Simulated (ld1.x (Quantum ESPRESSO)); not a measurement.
# A TM potential for iron, from input to tests

Task: generate the file, and judge it by its errors in other configurations, its logarithmic derivatives, its ghosts and its cutoff.

Program: ld1.x (Quantum ESPRESSO) 7.5. Reference atom: PBEsol, scalar-relativistic, spherical and spin-unpolarised. All values are calculated.

### 1 The design

The settings as typed:

- element: iron (Fe, Z = 26)
- type: norm-conserving Troullier–Martins (Kleinman–Bylander form)
- frozen core: [Ar]
- valence charge: 8
- reference configuration: 3d6 4s1.5 4p0.5
- partial waves: 4p (bound): rc 3.60 bohr; 3d (bound): rc 1.50 bohr; 4s (bound): rc 1.65 bohr
- local potential: the s channel
- core correction: Bessel-smoothed model core, default radius (core density twice the valence density)

An earlier all-electron run gives the scale for the radii.

All-electron outer shells of the reference configuration (PBEsol, scalar-relativistic, ld1.x):

```csv
shell,level (eV),outermost node (bohr),outermost maximum (bohr)
3s,-94.67,0.33,0.70
3p,-60.83,0.30,0.72
3d,-8.40,–,0.71
4s,-5.88,1.00,2.38
4p,-1.74,1.10,3.25
```

### 2 Generating the potential

Input file Fe.in:

```
 &input
   title='Fe', zed=26., rel=1, dft='PBESOL', iswitch=3,
   config='[Ar] 3d6 4s1.5 4p0.5',
   nld=3, rlderiv=3.90, eminld=-3.0, emaxld=5.0, deld=0.02
 /
 &inputp
   pseudotype=2, tm=.true., lloc=0,
   nlcc=.true., new_core_ps=.true.,
   file_pseudopw='Fe.UPF', file_wfcaegen='ae.wfc', file_wfcncgen='nc.wfc', file_beta='beta', file_chi='chi'
 /
3
4P  2  1   0.50   0.00  3.60  3.60  0.0
3D  3  2   6.00   0.00  1.50  1.50  0.0
4S  1  0   1.50   0.00  1.65  1.65  0.0
 &test
   configts(1)='3d6 4s1.5 4p0.5'
 /
```

Started as:

```
$ ld1.x < Fe.in > Fe.out
```

Output in Fe.out (without the banner and most projector matrices):

```text
     Program LD1 v.7.5
     --------------------------- All-electron run ----------------------------

     Fe
     scalar relativistic calculation

     atomic number is 26.00
     dft =PBESOL   lsd =0 sic =0 latt =0  beta=0.20 tr2=1.0E-14
     Exchange-correlation= PBESOL
                           (   1   4  10   8   0   0   0)
     mesh =1191 r(mesh) = 101.18024 a.u. xmin = -7.00 dx = 0.01250
     1 Ry =  13.60569312 eV, c = 137.03599908

     n l     nl                  e(Ry)          e(Ha)          e(eV)
     1 0     1S 1( 2.00)      -513.9465      -256.9732     -6992.5982
     2 0     2S 1( 2.00)       -60.2467       -30.1233      -819.6976
     2 1     2P 1( 6.00)       -51.3648       -25.6824      -698.8540
     3 0     3S 1( 2.00)        -6.9580        -3.4790       -94.6690
     3 1     3P 1( 6.00)        -4.4709        -2.2354       -60.8294
     3 2     3D 1( 6.00)        -0.6176        -0.3088        -8.4033
     4 0     4S 1( 1.50)        -0.4319        -0.2159        -5.8761
     4 1     4P 1( 0.50)        -0.1278        -0.0639        -1.7385

     final scf error:  4.9E-15 reached in  27 iterations

     Etot =   -2542.376846 Ry,   -1271.188423 Ha,  -34590.799175 eV

     Ekin =    2572.487099 Ry,    1286.243550 Ha,   35000.470035 eV
     Encl =   -6080.508239 Ry,   -3040.254119 Ha,  -82729.529126 eV
     Eh   =    1074.251084 Ry,     537.125542 Ha,   14615.930586 eV
     Exc  =    -108.606791 Ry,     -54.303396 Ha,   -1477.670671 eV

     normalization and overlap integrals

     s(1S/1S) =  1.000000  <r> =   0.0585  <r2> =    0.0046  r(max) =   0.0385
     s(2S/2S) =  1.000000  <r> =   0.2672  <r2> =    0.0843  r(max) =   0.2213
     s(2P/2P) =  1.000000  <r> =   0.2357  <r2> =    0.0683  r(max) =   0.1790
     s(3S/3S) =  1.000000  <r> =   0.8114  <r2> =    0.7604  r(max) =   0.6990
     s(3P/3P) =  1.000000  <r> =   0.8583  <r2> =    0.8698  r(max) =   0.7167
     s(3D/3D) =  1.000000  <r> =   1.1335  <r2> =    1.7327  r(max) =   0.7078
     s(4S/4S) =  1.000000  <r> =   2.9367  <r2> =   10.0258  r(max) =   2.3795
     s(4P/4P) =  1.000000  <r> =   4.2672  <r2> =   21.9092  r(max) =   3.2524

     ------------------------ End of All-electron run ------------------------

     --------------------- Generating NC pseudopotential ---------------------

      Generating local pot.: lloc=0, matching radius rcloc =   1.6500

      Computing core charge for nlcc:

       r > 0.86 : true rho core
      Core charge pseudized with two Bessel functions
      Integrated core pseudo-charge :  10.12

      Wfc   4P  rcut= 3.640  Using Troullier-Martins method

      Wfc   3D  rcut= 1.517  Using Troullier-Martins method

     ------------------- End of pseudopotential generation -------------------

     [... the all-electron block is printed once more ...]


     Computing logarithmic derivative in   3.89882
     Computing logarithmic derivative in   3.89882
     Computing the partial wave expansion
       no projector for channel:   0
     R is outside the sphere for l=    1 j= 0.00
     R is outside the sphere for l=    2 j= 0.00

     ---------------------- Testing the pseudopotential ----------------------

     Fe
     scalar relativistic calculation

     atomic number is 26.00   valence charge is  8.00
     dft =PBESOL   lsd =0 sic =0 latt =0  beta=0.20 tr2=1.0E-14
     mesh =1191 r(mesh) = 101.18024 xmin = -7.00 dx = 0.01250

     n l     nl             e AE (Ry)        e PS (Ry)    De AE-PS (Ry)
     3 2     3D   1( 6.00)       -0.61763       -0.61764        0.00000
     1 0     4S   1( 1.50)       -0.43189       -0.43188       -0.00000
     2 1     4P   1( 0.50)       -0.12778       -0.12778        0.00000

     eps = 1.7E-15  iter = 14

     Etot =   -2542.376846 Ry,   -1271.188423 Ha,  -34590.799175 eV
     Etotps =   -61.503522 Ry,     -30.751761 Ha,    -836.798049 eV

     Ekin =      67.080955 Ry,      33.540478 Ha,     912.682890 eV
     Encl =     -63.211663 Ry,     -31.605831 Ha,    -860.038488 eV
     Ehrt =      38.715749 Ry,      19.357875 Ha,     526.754603 eV
     Ecxc =     -31.890443 Ry,     -15.945222 Ha,    -433.891586 eV
     (Ecc =     -19.458230 Ry,      -9.729115 Ha,    -264.742707 eV)
     Epseu=     -72.198120 Ry,     -36.099060 Ha,    -982.305467 eV

     ---------------------- End of pseudopotential test ----------------------
```

Run time: 1.3 s. Hardware: 1 thread of Neoverse-V1, shared host. This counts the later configuration tests of the new file too.

Partial waves on a coarse radial grid (AE all-electron, PS pseudo):

```tsv
r (bohr)	3d AE	3d PS	4p AE	4p PS
0.180	0.2338	0.0630	0.0962	0.0042
0.360	0.6402	0.3825	-0.0681	0.0167
0.540	0.8681	0.8086	-0.1745	0.0371
0.720	0.9232	1.0194	-0.1706	0.0648
0.900	0.8824	0.9728	-0.1027	0.0989
1.080	0.8020	0.8350	-0.0107	0.1383
1.260	0.7108	0.7148	0.0837	0.1816
1.440	0.6219	0.6220	0.1707	0.2274
1.620	0.5407	0.5407	0.2468	0.2741
1.800	0.4686	0.4686	0.3111	0.3198
1.980	0.4057	0.4057	0.3642	0.3628
2.160	0.3512	0.3512	0.4071	0.4016
2.340	0.3041	0.3041	0.4407	0.4349
2.520	0.2634	0.2634	0.4662	0.4617
2.700	0.2282	0.2282	0.4844	0.4817
2.880	0.1978	0.1978	0.4964	0.4952
3.060	0.1714	0.1714	0.5031	0.5026
3.240	0.1486	0.1486	0.5050	0.5049
3.420	0.1287	0.1287	0.5031	0.5031
3.600	0.1116	0.1116	0.4978	0.4978
3.780	0.0967	0.0967	0.4898	0.4898
3.960	0.0838	0.0838	0.4796	0.4796
4.140	0.0726	0.0726	0.4676	0.4676
4.320	0.0628	0.0628	0.4542	0.4542
4.500	0.0544	0.0544	0.4398	0.4398
4.680	0.0471	0.0471	0.4247	0.4247
```

### 3 Configuration tests

Input file Fe.test.in:

```
 &input
   title='Fe', zed=26., rel=1, dft='PBESOL', iswitch=2,
   config='[Ar] 3d6 4s1.5 4p0.5'
 /
 &test
   file_pseudo='Fe.UPF', nconf=8,
   configts(1)='3d6 4s1.5 4p0.5',
   configts(2)='3d6 4s2 4p0',
   configts(3)='3d6 4s1 4p0',
   configts(4)='3d6 4s0 4p0',
   configts(5)='3d5 4s0 4p0',
   configts(6)='3d7 4s0 4p0',
   configts(7)='3d7 4s1 4p0',
   configts(8)='3d4 4s0 4p0'
 /
```

Started as:

```
$ ld1.x < Fe.test.in > Fe.test.out
```

Fe.test.out, the pseudopotential blocks, each with the warnings that came before it:

```text
     ---------------------- Testing the pseudopotential ----------------------

     Fe
     scalar relativistic calculation

     atomic number is 26.00   valence charge is  8.00
     dft =PBESOL   lsd =0 sic =0 latt =0  beta=0.20 tr2=1.0E-14
     mesh =1191 r(mesh) = 101.18024 xmin = -7.00 dx = 0.01250

     n l     nl             e AE (Ry)        e PS (Ry)    De AE-PS (Ry)
     3 2     3D   1( 6.00)       -0.61763       -0.61764        0.00000
     1 0     4S   1( 1.50)       -0.43189       -0.43188       -0.00000
     2 1     4P   1( 0.50)       -0.12778       -0.12778        0.00000

     eps = 1.7E-15  iter = 14

     Etot =   -2542.376846 Ry,   -1271.188423 Ha,  -34590.799175 eV
     Etotps =   -61.503522 Ry,     -30.751761 Ha,    -836.798048 eV

     Ekin =      67.080955 Ry,      33.540478 Ha,     912.682890 eV
     Encl =     -63.211663 Ry,     -31.605831 Ha,    -860.038488 eV
     Ehrt =      38.715749 Ry,      19.357875 Ha,     526.754603 eV
     Ecxc =     -31.890443 Ry,     -15.945222 Ha,    -433.891586 eV
     (Ecc =     -19.458230 Ry,      -9.729115 Ha,    -264.742707 eV)
     Epseu=     -72.198120 Ry,     -36.099060 Ha,    -982.305468 eV

     ---------------------- End of pseudopotential test ----------------------

     ---------------------- Testing the pseudopotential ----------------------

     Fe
     scalar relativistic calculation

     atomic number is 26.00   valence charge is  8.00
     dft =PBESOL   lsd =0 sic =0 latt =0  beta=0.20 tr2=1.0E-14
     mesh =1191 r(mesh) = 101.18024 xmin = -7.00 dx = 0.01250

     n l     nl             e AE (Ry)        e PS (Ry)    De AE-PS (Ry)
     3 2     3D   1( 6.00)       -0.55338       -0.55347        0.00009
     1 0     4S   1( 2.00)       -0.39031       -0.39048        0.00017
     2 1     4P   1( 0.00)       -0.09549       -0.09543       -0.00006

     eps = 5.9E-16  iter = 12

     Etot =   -2542.526533 Ry,   -1271.263267 Ha,  -34592.835771 eV
     Etotps =   -61.653280 Ry,     -30.826640 Ha,    -838.835611 eV
     dEtot_ae =      -0.149687 Ry
     dEtot_ps =      -0.149758 Ry,   Delta E=       0.000071 Ry

     Ekin =      66.762736 Ry,      33.381368 Ha,     908.353297 eV
     Encl =     -63.810396 Ry,     -31.905198 Ha,    -868.184668 eV
     Ehrt =      39.201528 Ry,      19.600764 Ha,     533.363953 eV
     Ecxc =     -31.943376 Ry,     -15.971688 Ha,    -434.611775 eV
     (Ecc =     -19.458230 Ry,      -9.729115 Ha,    -264.742707 eV)
     Epseu=     -71.863771 Ry,     -35.931886 Ha,    -977.756419 eV

     ---------------------- End of pseudopotential test ----------------------

     ---------------------- Testing the pseudopotential ----------------------

     Fe
     scalar relativistic calculation

     atomic number is 26.00   valence charge is  8.00
     dft =PBESOL   lsd =0 sic =0 latt =0  beta=0.20 tr2=1.0E-14
     mesh =1191 r(mesh) = 101.18024 xmin = -7.00 dx = 0.01250

     n l     nl             e AE (Ry)        e PS (Ry)    De AE-PS (Ry)
     3 2     3D   1( 6.00)       -1.17477       -1.17138       -0.00339
     1 0     4S   1( 1.00)       -0.90596       -0.90652        0.00056
     2 1     4P   1( 0.00)       -0.53612       -0.53705        0.00093

     eps = 6.1E-15  iter = 18

     Etot =   -2541.883795 Ry,   -1270.941898 Ha,  -34584.090870 eV
     Etotps =   -61.010179 Ry,     -30.505090 Ha,    -830.085779 eV
     dEtot_ae =       0.493051 Ry
     dEtot_ps =       0.493343 Ry,   Delta E=      -0.000291 Ry

     Ekin =      67.487984 Ry,      33.743992 Ha,     918.220801 eV
     Encl =     -58.557722 Ry,     -29.278861 Ha,    -796.718392 eV
     Ehrt =      34.597097 Ry,      17.298548 Ha,     470.717480 eV
     Ecxc =     -31.600423 Ry,     -15.800211 Ha,    -429.945657 eV
     (Ecc =     -19.458230 Ry,      -9.729115 Ha,    -264.742707 eV)
     Epseu=     -72.937116 Ry,     -36.468558 Ha,    -992.360012 eV

     ---------------------- End of pseudopotential test ----------------------

     ---------------------- Testing the pseudopotential ----------------------

     Fe
     scalar relativistic calculation

     atomic number is 26.00   valence charge is  8.00
     dft =PBESOL   lsd =0 sic =0 latt =0  beta=0.20 tr2=1.0E-14
     mesh =1191 r(mesh) = 101.18024 xmin = -7.00 dx = 0.01250

     n l     nl             e AE (Ry)        e PS (Ry)    De AE-PS (Ry)
     3 2     3D   1( 6.00)       -1.88776       -1.88565       -0.00211
     1 0     4S   1( 0.00)       -1.46946       -1.47293        0.00346
     2 1     4P   1( 0.00)       -1.03466       -1.03898        0.00432

     eps = 1.0E-16  iter =  7

     Etot =   -2540.699320 Ry,   -1270.349660 Ha,  -34567.975261 eV
     Etotps =   -59.824011 Ry,     -29.912005 Ha,    -813.947129 eV
     dEtot_ae =       1.677527 Ry
     dEtot_ps =       1.679512 Ry,   Delta E=      -0.001985 Ry

     Ekin =      68.486812 Ry,      34.243406 Ha,     931.810544 eV
     Encl =     -52.485742 Ry,     -26.242871 Ha,    -714.104902 eV
     Ehrt =      29.909450 Ry,      14.954725 Ha,     406.938795 eV
     Ecxc =     -31.248151 Ry,     -15.624075 Ha,    -425.152752 eV
     (Ecc =     -19.458230 Ry,      -9.729115 Ha,    -264.742707 eV)
     Epseu=     -74.486379 Ry,     -37.243189 Ha,   -1013.438814 eV

     ---------------------- End of pseudopotential test ----------------------

     ---------------------- Testing the pseudopotential ----------------------

     Fe
     scalar relativistic calculation

     atomic number is 26.00   valence charge is  8.00
     dft =PBESOL   lsd =0 sic =0 latt =0  beta=0.20 tr2=1.0E-14
     mesh =1191 r(mesh) = 101.18024 xmin = -7.00 dx = 0.01250

     n l     nl             e AE (Ry)        e PS (Ry)    De AE-PS (Ry)
     3 2     3D   1( 5.00)       -3.17346       -3.25129        0.07783  !
     1 0     4S   1( 0.00)       -2.27969       -2.31926        0.03957  !
     2 1     4P   1( 0.00)       -1.75335       -1.75462        0.00127

     eps = 5.5E-15  iter =  7

     Etot =   -2538.186606 Ry,   -1269.093303 Ha,  -34533.788044 eV
     Etotps =   -57.276627 Ry,     -28.638313 Ha,    -779.288207 eV
     dEtot_ae =       4.190241 Ry
     dEtot_ps =       4.226895 Ry,   Delta E=      -0.036655 Ry

     Ekin =      61.875736 Ry,      30.937868 Ha,     841.862275 eV
     Encl =     -44.479716 Ry,     -22.239858 Ha,    -605.177363 eV
     Ehrt =      22.219495 Ry,      11.109747 Ha,     302.311624 eV
     Ecxc =     -29.776068 Ry,     -14.888034 Ha,    -405.124043 eV
     (Ecc =     -19.458230 Ry,      -9.729115 Ha,    -264.742707 eV)
     Epseu=     -67.116074 Ry,     -33.558037 Ha,    -913.160700 eV

     ---------------------- End of pseudopotential test ----------------------

     ---------------------- Testing the pseudopotential ----------------------

     Fe
     scalar relativistic calculation

     atomic number is 26.00   valence charge is  8.00
     dft =PBESOL   lsd =0 sic =0 latt =0  beta=0.20 tr2=1.0E-14
     mesh =1191 r(mesh) = 101.18024 xmin = -7.00 dx = 0.01250

     n l     nl             e AE (Ry)        e PS (Ry)    De AE-PS (Ry)
     3 2     3D   1( 7.00)       -0.84291       -0.81509       -0.02782  !
     1 0     4S   1( 0.00)       -0.78389       -0.79253        0.00865  !
     2 1     4P   1( 0.00)       -0.44991       -0.45890        0.00898  !

     eps = 1.0E-15  iter = 10

     Etot =   -2542.041982 Ry,   -1271.020991 Ha,  -34586.243109 eV
     Etotps =   -61.146459 Ry,     -30.573230 Ha,    -831.939959 eV
     dEtot_ae =       0.334865 Ry
     dEtot_ps =       0.357063 Ry,   Delta E=      -0.022198 Ry

     Ekin =      72.148940 Ry,      36.074470 Ha,     981.636336 eV
     Encl =     -59.681408 Ry,     -29.840704 Ha,    -812.006927 eV
     Ehrt =      37.021364 Ry,      18.510682 Ha,     503.701314 eV
     Ecxc =     -32.267549 Ry,     -16.133774 Ha,    -439.022364 eV
     (Ecc =     -19.458230 Ry,      -9.729115 Ha,    -264.742707 eV)
     Epseu=     -78.367806 Ry,     -39.183903 Ha,   -1066.248317 eV

     ---------------------- End of pseudopotential test ----------------------

     ---------------------- Testing the pseudopotential ----------------------

     Fe
     scalar relativistic calculation

     atomic number is 26.00   valence charge is  8.00
     dft =PBESOL   lsd =0 sic =0 latt =0  beta=0.20 tr2=1.0E-14
     mesh =1191 r(mesh) = 101.18024 xmin = -7.00 dx = 0.01250

     n l     nl             e AE (Ry)        e PS (Ry)    De AE-PS (Ry)
     3 2     3D   1( 7.00)       -0.28171       -0.26476       -0.01696  !
     1 0     4S   1( 1.00)       -0.31314       -0.32021        0.00707  !
     2 1     4P   1( 0.00)       -0.06039       -0.06418        0.00379

     eps = 1.2E-15  iter = 12

     Etot =   -2542.585374 Ry,   -1271.292687 Ha,  -34593.636338 eV
     Etotps =   -61.697984 Ry,     -30.848992 Ha,    -839.443830 eV
     dEtot_ae =      -0.208528 Ry
     dEtot_ps =      -0.194461 Ry,   Delta E=      -0.014066 Ry

     Ekin =      70.804132 Ry,      35.402066 Ha,     963.339286 eV
     Encl =     -64.700479 Ry,     -32.350240 Ha,    -880.294868 eV
     Ehrt =      41.213094 Ry,      20.606547 Ha,     560.732714 eV
     Ecxc =     -32.472807 Ry,     -16.236403 Ha,    -441.815046 eV
     (Ecc =     -19.458230 Ry,      -9.729115 Ha,    -264.742707 eV)
     Epseu=     -76.541923 Ry,     -38.270962 Ha,   -1041.405916 eV

     ---------------------- End of pseudopotential test ----------------------

     Warning: n=3, l=2 expected 0 nodes, found 1
     ---------------------- Testing the pseudopotential ----------------------

     Fe
     scalar relativistic calculation

     atomic number is 26.00   valence charge is  8.00
     dft =PBESOL   lsd =0 sic =0 latt =0  beta=0.20 tr2=1.0E-14
     mesh =1191 r(mesh) = 101.18024 xmin = -7.00 dx = 0.01250

     n l     nl             e AE (Ry)        e PS (Ry)    De AE-PS (Ry)
     3 2     3D   1( 4.00)       -4.65504       -4.83075        0.17571  !
     1 0     4S   1( 0.00)       -3.19327       -3.40242        0.20915  !
     2 1     4P   1( 0.00)       -2.58439       -2.57442       -0.00997  !

     eps = 1.1E-16  iter =  7

     Etot =   -2534.287505 Ry,   -1267.143752 Ha,  -34480.738072 eV
     Etotps =   -53.250351 Ry,     -26.625176 Ha,    -724.507935 eV
     dEtot_ae =       8.089342 Ry
     dEtot_ps =       8.253171 Ry,   Delta E=      -0.163829 Ry

     Ekin =      52.739555 Ry,      26.369777 Ha,     717.558200 eV
     Encl =     -36.057370 Ry,     -18.028685 Ha,    -490.585516 eV
     Ehrt =      14.928671 Ry,       7.464335 Ha,     203.114915 eV
     Ecxc =     -27.980375 Ry,     -13.990188 Ha,    -380.692399 eV
     (Ecc =     -19.458230 Ry,      -9.729115 Ha,    -264.742707 eV)
     Epseu=     -56.880831 Ry,     -28.440416 Ha,    -773.903135 eV

     ---------------------- End of pseudopotential test ----------------------
```

Excitation and ionisation energies from 3d6 4s1.5 4p0.5, with the error of the potential. A star marks tests that logged a warning.

```csv
valence configuration,charge,ΔE all-electron (eV),error AE − PS (meV)
3d6 4s2 4p0,0,-2.037,+1.0
3d6 4s1 4p0,+1,6.708,-4.0
3d6 4s0 4p0,+2,22.824,-27
3d5 4s0 4p0,+3,57.011,-499
3d7 4s0 4p0,+1,4.556,-302
3d7 4s1 4p0,0,-2.837,-191
3d4 4s0 4p0 *,+4,110.061,-2229
```

### 4 Does it scatter like the atom?

Taken from the files of the generation run. The phase is arctan(r·u′/u) with u = r·R, unwrapped, with energies in Ry. A pole is an energy at which the radial function vanishes at the test radius. The pseudo phase is shifted by a multiple of π to meet the all-electron one at the reference energy. Levels narrower than the energy grid can be missing from the poles. The last column is the largest difference on the grid between −1 and +1 Ry.

| channel | radius (bohr) | reference (Ry) | poles AE | poles PS | window around the reference with phases within 0.05 rad (Ry) | largest difference near zero (rad) |
| --- | --- | --- | --- | --- | --- | --- |
| s | 3.90 | -0.43 | -0.11, 2.96 | -0.12, 2.05, 4.11 | below 0.7 | 0.102 |
| p | 3.90 | -0.13 | 0.47, 3.62 | 0.47, 3.93 | below 1.6 | 0.000 |
| d | 3.90 | -0.62 | -0.60, 1.52, 4.79 | -0.60, 1.69 | below 0.3 | 0.161 |

Phases (rad) along the scan:

```tsv
E (Ry)	d AE	d PS	p AE	p PS
-3.00	1.424	1.424	1.416	1.416
-2.52	1.411	1.411	1.400	1.400
-2.04	1.394	1.394	1.378	1.377
-1.56	1.369	1.369	1.343	1.343
-1.08	1.327	1.327	1.280	1.280
-0.60	-1.613	-1.613	1.106	1.105
-0.12	-1.980	-1.974	-0.482	-0.482
0.36	-2.625	-2.547	-1.517	-1.517
0.84	-4.338	-4.261	-1.702	-1.701
1.32	-4.652	-4.614	-1.911	-1.904
1.80	-4.779	-4.736	-3.018	-2.860
2.28	-4.912	-4.827	-4.382	-4.328
2.76	-5.349	-4.963	-4.588	-4.560
3.24	-7.351	-5.479	-4.670	-4.646
3.72	-7.693	-7.322	-4.722	-4.695
4.20	-7.789	-7.661	-4.769	-4.732
4.68	-7.844	-7.760	-4.825	-4.766
```

### 5 Cutoff and ghost test in a Bessel basis

This step uses the generator's waves and projectors in a separate script. Basis: spherical Bessel functions vanishing at 20 bohr, q² up to the cutoff; potential fixed at the reference.

All-electron valence levels (Ry): 4p -0.1278, 3d -0.6176, 4s -0.4319. The lowest levels of each channel (Ry) by cutoff; the last column sums, over occupied levels, occupation times the distance from the level at 400 Ry. A positive value at high cutoff is not a bound level.

```tsv
cutoff (Ry)	p #1	p #2	d #1	s #1	f #1	Σ f·Δε (mRy)
8	-6.3723	-0.1277	0.0414	-0.3925	0.0963	4013.5
15	-16.2530	-0.1278	0.0414	-0.4026	0.0963	3998.2
30	-26.6103	-0.1278	0.0410	-0.4299	0.0963	3954.5
45	-31.8544	-0.1278	0.0160	-0.4307	0.0963	3803.2
70	-33.6166	-0.1278	-0.5416	-0.4315	0.0963	456.8
100	-34.0091	-0.1278	-0.6155	-0.4318	0.0963	12.7
110	-34.1359	-0.1278	-0.6170	-0.4318	0.0963	3.7
160	-34.2687	-0.1278	-0.6174	-0.4319	0.0963	1.2
180	-34.2794	-0.1278	-0.6175	-0.4319	0.0963	0.6
230	-34.3037	-0.1278	-0.6176	-0.4319	0.0963	0.0
400	-34.3124	-0.1278	-0.6176	-0.4319	0.0963	0.0
```

The sum stays within 10 mRy from 110 Ry and within 1 mRy from 180 Ry. The sum leaves out empty levels, which can need more. Ghost test: ghost state, bound below the all-electron valence or empty levels of the same l: p at -466.8 eV.

### 6 Outcome

| quantity | value |
| --- | --- |
| cutoffs for 10 and 1 mRy, occupied levels | 110 Ry and 180 Ry |
| bound ghosts | p at -466.84 eV |
| largest test error (AE − PS) | -2229 meV, for 3d4 4s0 4p0 (this test logged a warning) |
| largest phase difference near zero energy, channels read | 0.161 rad |

What this shows: It has a bound ghost (p), a state that the atom doesn't have, and that rules the file out. By total energies transferability is poor: the largest error is 2229 meV on 110.1 eV, for 3d4 4s0 4p0. That test lies far up in energy; among those under 40 eV, nearer to bonding, the largest error is 302 meV. It counts as hard, with 110 Ry needed at the looser tolerance. The slowest occupied level is 3d: taken alone it needs 110 Ry to come within 1 mRy, against 50 Ry for 4s. Of the channels read, d scatters worst near zero energy, by up to 0.16 rad. These are tests on the free atom; a crystal test is still owed.
